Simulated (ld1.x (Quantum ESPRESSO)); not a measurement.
# Sb: generating and testing a TM potential

Do these settings give a usable potential? It is generated, then checked for transferability, scattering, ghosts and hardness.

Method: ld1.x (Quantum ESPRESSO) 7.5, PBEsol, scalar-relativistic.

### Step 1. The design

The settings as typed:

```json
{"element": "antimony (Sb, Z = 51)", "type": "norm-conserving Troullier–Martins (Kleinman–Bylander form)", "frozen core": "[Kr] 4d10", "valence charge": "5", "reference configuration": "5s2 5p2 (charge +1)", "partial waves": "5p (bound): rc 2.25 bohr; 5d channel at -0.15 Ry: rc 1.95 bohr; 5s (bound): rc 1.65 bohr", "local potential": "the s channel", "core correction": "Bessel-smoothed model core inside 0.75 bohr"}
```

The outer shells as boxes (Hund's rule for the drawing; the calculation is spin-unpolarised):

```
[Kr] core
4d [↑↓][↑↓][↑↓][↑↓][↑↓]
5s [↑↓]
5p [↑ ][↑ ][  ]
```

### Step 2. Generating the potential

Input file Sb.in:

```
 &input
   title='Sb', zed=51., rel=1, dft='PBESOL', iswitch=3,
   config='[Kr] 4d10 5s2 5p2 5d-2',
   nld=3, rlderiv=2.45, eminld=-4.0, emaxld=5.0, deld=0.02
 /
 &inputp
   pseudotype=2, tm=.true., lloc=0,
   nlcc=.true., new_core_ps=.true., rcore=0.75,
   file_pseudopw='Sb.UPF', file_wfcaegen='ae.wfc', file_wfcncgen='nc.wfc', file_beta='beta', file_chi='chi'
 /
3
5P  2  1   2.00   0.00  2.25  2.25  0.0
5D  3  2  -2.00  -0.15  1.95  1.95  0.0
5S  1  0   2.00   0.00  1.65  1.65  0.0
 &test
   configts(1)='5s2 5p2'
 /
```

Started as:

```
$ ld1.x < Sb.in > Sb.out
```

The output, Sb.out (without the banner and most projector matrices):

```text
     Program LD1 v.7.5
     --------------------------- All-electron run ----------------------------

     Sb
     scalar relativistic calculation

     atomic number is 51.00
     dft =PBESOL   lsd =0 sic =0 latt =0  beta=0.20 tr2=1.0E-14
     Exchange-correlation= PBESOL
                           (   1   4  10   8   0   0   0)
     mesh =1243 r(mesh) =  98.80758 a.u. xmin = -7.00 dx = 0.01250
     1 Ry =  13.60569312 eV, c = 137.03599908

     n l     nl                  e(Ry)          e(Ha)          e(eV)
     1 0     1S 1( 2.00)     -2226.9195     -1113.4598    -30298.7835
     2 0     2S 1( 2.00)      -339.4250      -169.7125     -4618.1124
     2 1     2P 1( 6.00)      -304.8320      -152.4160     -4147.4508
     3 0     3S 1( 2.00)       -67.0330       -33.5165      -912.0303
     3 1     3P 1( 6.00)       -55.7584       -27.8792      -758.6313
     4 0     4S 1( 2.00)       -11.5515        -5.7757      -157.1661
     4 1     4P 1( 6.00)        -8.0976        -4.0488      -110.1738
     3 2     3D 1(10.00)       -38.5424       -19.2712      -524.3954
     4 2     4D 1(10.00)        -3.0846        -1.5423       -41.9681
     5 0     5S 1( 2.00)        -1.5221        -0.7610       -20.7089
     5 1     5P 1( 2.00)        -0.8842        -0.4421       -12.0302

     final scf error:  7.6E-16 reached in  27 iterations

     Etot =  -12956.646314 Ry,   -6478.323157 Ha, -176284.153656 eV

     Ekin =   13550.536066 Ry,    6775.268033 Ha,  184364.435366 eV
     Encl =  -31311.885239 Ry,  -15655.942620 Ha, -426019.901668 eV
     Eh   =    5138.740985 Ry,    2569.370492 Ha,   69916.132875 eV
     Exc  =    -334.038126 Ry,    -167.019063 Ha,   -4544.820228 eV

     normalization and overlap integrals

     s(1S/1S) =  1.000000  <r> =   0.0284  <r2> =    0.0011  r(max) =   0.0184
     s(2S/2S) =  1.000000  <r> =   0.1227  <r2> =    0.0177  r(max) =   0.1034
     s(2P/2P) =  1.000000  <r> =   0.1071  <r2> =    0.0140  r(max) =   0.0826
     s(3S/3S) =  1.000000  <r> =   0.3308  <r2> =    0.1251  r(max) =   0.2991
     s(3P/3P) =  1.000000  <r> =   0.3289  <r2> =    0.1255  r(max) =   0.2918
     s(4S/4S) =  1.000000  <r> =   0.7908  <r2> =    0.7074  r(max) =   0.7266
     s(4P/4P) =  1.000000  <r> =   0.8523  <r2> =    0.8296  r(max) =   0.7639
     s(3D/3D) =  1.000000  <r> =   0.3055  <r2> =    0.1107  r(max) =   0.2449
     s(4D/4D) =  1.000000  <r> =   1.0291  <r2> =    1.2508  r(max) =   0.8442
     s(5S/5S) =  1.000000  <r> =   2.1552  <r2> =    5.2533  r(max) =   1.8789
     s(5P/5P) =  1.000000  <r> =   2.6600  <r2> =    8.0756  r(max) =   2.2382

     ------------------------ End of All-electron run ------------------------

     --------------------- Generating NC pseudopotential ---------------------

      Generating local pot.: lloc=0, matching radius rcloc =   1.6500

      Computing core charge for nlcc:

       r > 0.75 : true rho core
      Core charge pseudized with two Bessel functions
      Integrated core pseudo-charge :  20.91

      Wfc   5P  rcut= 2.266  Using Troullier-Martins method

      Wfc   5D  rcut= 1.951  Using Troullier-Martins method

     ------------------- End of pseudopotential generation -------------------

     [... the all-electron block is printed once more ...]


     Computing logarithmic derivative in   2.45824
     Computing logarithmic derivative in   2.45824
     Computing the partial wave expansion
       no projector for channel:   0
     R is outside the sphere for l=    1 j= 0.00
     R is outside the sphere for l=    2 j= 0.00

     ---------------------- Testing the pseudopotential ----------------------

     Sb
     scalar relativistic calculation

     atomic number is 51.00   valence charge is  5.00
     dft =PBESOL   lsd =0 sic =0 latt =0  beta=0.20 tr2=1.0E-14
     mesh =1243 r(mesh) =  98.80758 xmin = -7.00 dx = 0.01250

     n l     nl             e AE (Ry)        e PS (Ry)    De AE-PS (Ry)
     1 0     5S   1( 2.00)       -1.52208       -1.52208        0.00000
     2 1     5P   1( 2.00)       -0.88420       -0.88420        0.00000

     eps = 8.8E-15  iter = 12

     Etot =  -12956.646314 Ry,   -6478.323157 Ha, -176284.153656 eV
     Etotps =   -53.990463 Ry,     -26.995232 Ha,    -734.577676 eV

     Ekin =       2.830499 Ry,       1.415249 Ha,      38.510896 eV
     Encl =     -16.438195 Ry,      -8.219098 Ha,    -223.653037 eV
     Ehrt =       5.978854 Ry,       2.989427 Ha,      81.346446 eV
     Ecxc =     -46.533902 Ry,     -23.266951 Ha,    -633.125989 eV
     (Ecc =     -43.610165 Ry,     -21.805082 Ha,    -593.346520 eV)
     Epseu=       0.172281 Ry,       0.086141 Ha,       2.344008 eV

     ---------------------- End of pseudopotential test ----------------------
```

Run time: 1.4 s. Hardware: 1 thread, shared host. (Generation and the later configuration tests together.)

All-electron and pseudo partial waves u(r) = r·R(r), from the program's wave files:

| r (bohr) | 5s AE | 5s PS |
| --- | --- | --- |
| 0.113 | -0.1097 | 0.0302 |
| 0.225 | 0.2458 | 0.0604 |
| 0.338 | 0.1112 | 0.0913 |
| 0.450 | -0.1889 | 0.1228 |
| 0.563 | -0.3687 | 0.1561 |
| 0.675 | -0.3756 | 0.1918 |
| 0.788 | -0.2583 | 0.2329 |
| 0.900 | -0.0807 | 0.2812 |
| 1.013 | 0.1135 | 0.3406 |
| 1.125 | 0.2934 | 0.4119 |
| 1.238 | 0.4481 | 0.4953 |
| 1.350 | 0.5703 | 0.5827 |
| 1.463 | 0.6624 | 0.6638 |
| 1.575 | 0.7255 | 0.7255 |
| 1.688 | 0.7645 | 0.7645 |
| 1.800 | 0.7830 | 0.7830 |
| 1.913 | 0.7851 | 0.7851 |
| 2.025 | 0.7742 | 0.7742 |
| 2.138 | 0.7531 | 0.7531 |
| 2.250 | 0.7247 | 0.7247 |
| 2.363 | 0.6908 | 0.6908 |
| 2.475 | 0.6536 | 0.6536 |
| 2.588 | 0.6140 | 0.6140 |
| 2.700 | 0.5737 | 0.5737 |
| 2.813 | 0.5330 | 0.5330 |
| 2.925 | 0.4932 | 0.4932 |

### Step 3. Transferability test

Input file Sb.test.in:

```
 &input
   title='Sb', zed=51., rel=1, dft='PBESOL', iswitch=2,
   config='[Kr] 4d10 5s2 5p2 5d-2'
 /
 &test
   file_pseudo='Sb.UPF', nconf=8,
   configts(1)='5s2 5p2',
   configts(2)='5s2 5p3',
   configts(3)='5s2 5p1',
   configts(4)='5s2 5p0',
   configts(5)='5s0 5p5',
   configts(6)='5s2 5p2.5',
   configts(7)='5s1 5p0',
   configts(8)='5s1 5p4'
 /
```

Started as:

```
$ ld1.x < Sb.test.in > Sb.test.out
```

Sb.test.out, the pseudopotential blocks:

```text
     ---------------------- Testing the pseudopotential ----------------------

     Sb
     scalar relativistic calculation

     atomic number is 51.00   valence charge is  5.00
     dft =PBESOL   lsd =0 sic =0 latt =0  beta=0.20 tr2=1.0E-14
     mesh =1243 r(mesh) =  98.80758 xmin = -7.00 dx = 0.01250

     n l     nl             e AE (Ry)        e PS (Ry)    De AE-PS (Ry)
     1 0     5S   1( 2.00)       -1.52208       -1.52208        0.00000
     2 1     5P   1( 2.00)       -0.88420       -0.88420        0.00000

     eps = 5.9E-15  iter = 12

     Etot =  -12956.646314 Ry,   -6478.323157 Ha, -176284.153656 eV
     Etotps =   -53.990463 Ry,     -26.995232 Ha,    -734.577677 eV

     Ekin =       2.830499 Ry,       1.415249 Ha,      38.510895 eV
     Encl =     -16.438195 Ry,      -8.219097 Ha,    -223.653036 eV
     Ehrt =       5.978853 Ry,       2.989427 Ha,      81.346446 eV
     Ecxc =     -46.533902 Ry,     -23.266951 Ha,    -633.125989 eV
     (Ecc =     -43.610165 Ry,     -21.805082 Ha,    -593.346520 eV)
     Epseu=       0.172281 Ry,       0.086141 Ha,       2.344008 eV

     ---------------------- End of pseudopotential test ----------------------

     ---------------------- Testing the pseudopotential ----------------------

     Sb
     [...]
     n l     nl             e AE (Ry)        e PS (Ry)    De AE-PS (Ry)
     1 0     5S   1( 2.00)       -0.94636       -0.94559       -0.00077
     2 1     5P   1( 3.00)       -0.35604       -0.35580       -0.00024

     eps = 9.2E-15  iter = 14

     Etot =  -12957.259598 Ry,   -6478.629799 Ha, -176292.497799 eV
     Etotps =   -54.603679 Ry,     -27.301839 Ha,    -742.920897 eV
     dEtot_ae =      -0.613283 Ry
     dEtot_ps =      -0.613215 Ry,   Delta E=      -0.000068 Ry

     [...]
     ---------------------- End of pseudopotential test ----------------------

     ---------------------- Testing the pseudopotential ----------------------

     Sb
     [...]
     n l     nl             e AE (Ry)        e PS (Ry)    De AE-PS (Ry)
     1 0     5S   1( 2.00)       -2.16863       -2.17208        0.00345
     2 1     5P   1( 1.00)       -1.47929       -1.48154        0.00224

     eps = 4.5E-17  iter =  9

     Etot =  -12955.469481 Ry,   -6477.734741 Ha, -176268.142026 eV
     Etotps =   -52.812459 Ry,     -26.406230 Ha,    -718.550111 eV
     dEtot_ae =       1.176833 Ry
     dEtot_ps =       1.178004 Ry,   Delta E=      -0.001171 Ry

     [...]
     ---------------------- End of pseudopotential test ----------------------

     ---------------------- Testing the pseudopotential ----------------------

     Sb
     [...]
     n l     nl             e AE (Ry)        e PS (Ry)    De AE-PS (Ry)
     1 0     5S   1( 2.00)       -2.86490       -2.87675        0.01186  !
     2 1     5P   1( 0.00)       -2.12153       -2.13027        0.00875  !

     eps = 9.3E-17  iter =  7

     Etot =  -12953.672829 Ry,   -6476.836415 Ha, -176243.697332 eV
     Etotps =   -51.010325 Ry,     -25.505163 Ha,    -694.030835 eV
     dEtot_ae =       2.973485 Ry
     dEtot_ps =       2.980138 Ry,   Delta E=      -0.006653 Ry

     [...]
     ---------------------- End of pseudopotential test ----------------------

     ---------------------- Testing the pseudopotential ----------------------

     Sb
     [...]
     n l     nl             e AE (Ry)        e PS (Ry)    De AE-PS (Ry)
     1 0     5S   1( 0.00)       -1.05926       -1.06373        0.00448
     2 1     5P   1( 5.00)       -0.43801       -0.43857        0.00056

     eps = 2.4E-16  iter =  7

     Etot =  -12956.047337 Ry,   -6478.023669 Ha, -176276.004155 eV
     Etotps =   -53.388104 Ry,     -26.694052 Ha,    -726.382155 eV
     dEtot_ae =       0.598977 Ry
     dEtot_ps =       0.602360 Ry,   Delta E=      -0.003383 Ry

     [...]
     ---------------------- End of pseudopotential test ----------------------

     ---------------------- Testing the pseudopotential ----------------------

     Sb
     [...]
     n l     nl             e AE (Ry)        e PS (Ry)    De AE-PS (Ry)
     1 0     5S   1( 2.00)       -1.22354       -1.22293       -0.00061
     2 1     5P   1( 2.50)       -0.61010       -0.60983       -0.00027

     eps = 5.1E-15  iter =  9

     Etot =  -12957.019049 Ry,   -6478.509524 Ha, -176289.224965 eV
     Etotps =   -54.363207 Ry,     -27.181603 Ha,    -739.649110 eV
     dEtot_ae =      -0.372734 Ry
     dEtot_ps =      -0.372743 Ry,   Delta E=       0.000009 Ry

     [...]
     ---------------------- End of pseudopotential test ----------------------

     ---------------------- Testing the pseudopotential ----------------------

     Sb
     [...]
     n l     nl             e AE (Ry)        e PS (Ry)    De AE-PS (Ry)
     1 0     5S   1( 1.00)       -3.65792       -3.69288        0.03496  !
     2 1     5P   1( 0.00)       -2.85384       -2.87975        0.02592  !

     eps = 7.1E-15  iter =  6

     Etot =  -12950.414452 Ry,   -6475.207226 Ha, -176199.364848 eV
     Etotps =   -47.729001 Ry,     -23.864501 Ha,    -649.386142 eV
     dEtot_ae =       6.231862 Ry
     dEtot_ps =       6.261462 Ry,   Delta E=      -0.029600 Ry

     [...]
     ---------------------- End of pseudopotential test ----------------------

     ---------------------- Testing the pseudopotential ----------------------

     Sb
     [...]
     n l     nl             e AE (Ry)        e PS (Ry)    De AE-PS (Ry)
     1 0     5S   1( 1.00)       -1.00500       -1.00664        0.00164
     2 1     5P   1( 4.00)       -0.39863       -0.39870        0.00007

     eps = 6.9E-15  iter = 10

     Etot =  -12956.661195 Ry,   -6478.330597 Ha, -176284.356111 eV
     Etotps =   -54.004722 Ry,     -27.002361 Ha,    -734.771670 eV
     dEtot_ae =      -0.014880 Ry
     dEtot_ps =      -0.014258 Ry,   Delta E=      -0.000622 Ry

     [...]
     ---------------------- End of pseudopotential test ----------------------
```

The tests as a table, with energies relative to 5s2 5p2.

| valence configuration | charge | ΔE all-electron (eV) | error AE − PS (meV) |
| --- | --- | --- | --- |
| 5s2 5p3 | 0 | -8.344 | -0.9 |
| 5s2 5p1 | +2 | 16.012 | -16 |
| 5s2 5p0 | +3 | 40.456 | -91 |
| 5s0 5p5 | 0 | 8.149 | -46 |
| 5s2 5p2.5 | +0.5 | -5.071 | +0.1 |
| 5s1 5p0 | +4 | 84.789 | -403 |
| 5s1 5p4 | 0 | -0.202 | -8.5 |

### Step 4. Does it scatter like the atom?

Taken from the files of the generation run. The phase is arctan(r·u′/u) with u = r·R, unwrapped, with energies in Ry. A pole is an energy at which the radial function vanishes at the test radius. The pseudo phase is shifted by a multiple of π to meet the all-electron one at the reference energy. Levels narrower than the energy grid can be missing from the poles. The last column is the largest difference on the grid between −1 and +1 Ry.

| channel | radius (bohr) | reference (Ry) | poles AE | poles PS | window around the reference with phases within 0.05 rad (Ry) | largest difference near zero (rad) |
| --- | --- | --- | --- | --- | --- | --- |
| s | 2.46 | -1.52 | 0.02 | -0.03 | below 1.7 | 0.017 |
| p | 2.46 | -0.88 | 1.43 | 1.35 | below 3.7 | 0.006 |
| d | 2.46 | -0.15 | -3.01, 3.92 | 3.37 | -2.5 to 0.6 | 0.070 |

Phases (rad) along the scan:

```
E (Ry)    d AE    d PS    s AE    s PS
 -4.00   1.323  -1.769   1.268   1.266
 -3.52   1.258  -1.785   1.215   1.213
 -3.04  -1.506  -1.803   1.126   1.123
 -2.56  -1.776  -1.826   0.939   0.934
 -2.08  -1.831  -1.855   0.388   0.383
 -1.60  -1.880  -1.894  -0.766  -0.766
 -1.12  -1.943  -1.951  -1.273  -1.274
 -0.64  -2.039  -2.042  -1.453  -1.457
 -0.16  -2.211  -2.211  -1.546  -1.552
  0.32  -2.589  -2.600  -1.607  -1.617
  0.80  -3.383  -3.452  -1.655  -1.671
  1.28  -4.065  -4.138  -1.699  -1.728
  1.76  -4.364  -4.421  -1.746  -1.799
  2.24  -4.509  -4.558  -1.802  -1.913
  2.72  -4.593  -4.639  -1.879  -2.176
  3.20  -4.651  -4.696  -2.003  -3.114
  3.68  -4.694  -4.740  -2.246  -4.171
  4.16  -4.729  -4.780  -2.821  -4.468
  4.64  -4.762  -4.820  -3.701  -4.589
```

### Step 5. Cutoff and ghost test in a Bessel basis

This step uses the generator's waves and projectors in a separate script. Basis: spherical Bessel functions vanishing at 20 bohr, q² up to the cutoff; potential fixed at the reference.

All-electron valence levels (Ry): 5p -0.8842, 5s -1.5221. The lowest levels of each channel (Ry) by cutoff; the last column sums, over occupied levels, occupation times the distance from the level at 400 Ry. A positive value at high cutoff is not a bound level.

```
cutoff (Ry)     p #1     d #1     s #1     f #1  Σ f·Δε (mRy)
          8  -0.8685  -0.3317  -1.4842  -0.0586         107.2
         12  -0.8807  -0.3358  -1.4956  -0.0586          60.1
         18  -0.8837  -0.3591  -1.5029  -0.0586          39.4
         25  -0.8839  -0.4086  -1.5145  -0.0586          15.7
         30  -0.8841  -0.5105  -1.5185  -0.0586           7.4
         40  -0.8842  -1.6309  -1.5193  -0.0586           5.6
         50  -0.8842  -3.2531  -1.5209  -0.0586           2.5
         60  -0.8842  -4.3168  -1.5216  -0.0586           0.9
         80  -0.8842  -5.5968  -1.5217  -0.0586           0.7
        400  -0.8842  -6.0034  -1.5221  -0.0586           0.0
```

The sum stays within 10 mRy from 30 Ry and within 1 mRy from 60 Ry. The sum leaves out empty levels, which can need more. Ghost test: ghost state, bound below the all-electron valence or empty levels of the same l: d at -81.7 eV.

### Step 6. What came out

| quantity | value |
| --- | --- |
| cutoffs for 10 and 1 mRy, occupied levels | 30 Ry and 60 Ry |
| bound ghosts | d at -81.68 eV |
| largest test error (AE − PS) | -403 meV, for 5s1 5p0 |
| largest phase difference near zero energy, channels read | 0.070 rad |

In words: It has a bound ghost (d), a state that the atom doesn't have, and that rules the file out. The worst unpolarised test, 5s1 5p0, is off by 403 meV on 84.8 eV; by total energies transferability rates as poor. That test lies far up in energy; among those under 40 eV, nearer to bonding, the largest error is 46 meV. It counts as soft on the atom at that tolerance, with 30 Ry needed at the looser tolerance. The slowest occupied level is 5s: taken alone it needs 55 Ry to come within 1 mRy, against 15 Ry for 5p. Near zero energy the largest phase difference among the channels read is 0.07 rad, in the d channel. All of this concerns the isolated atom, not yet a solid.
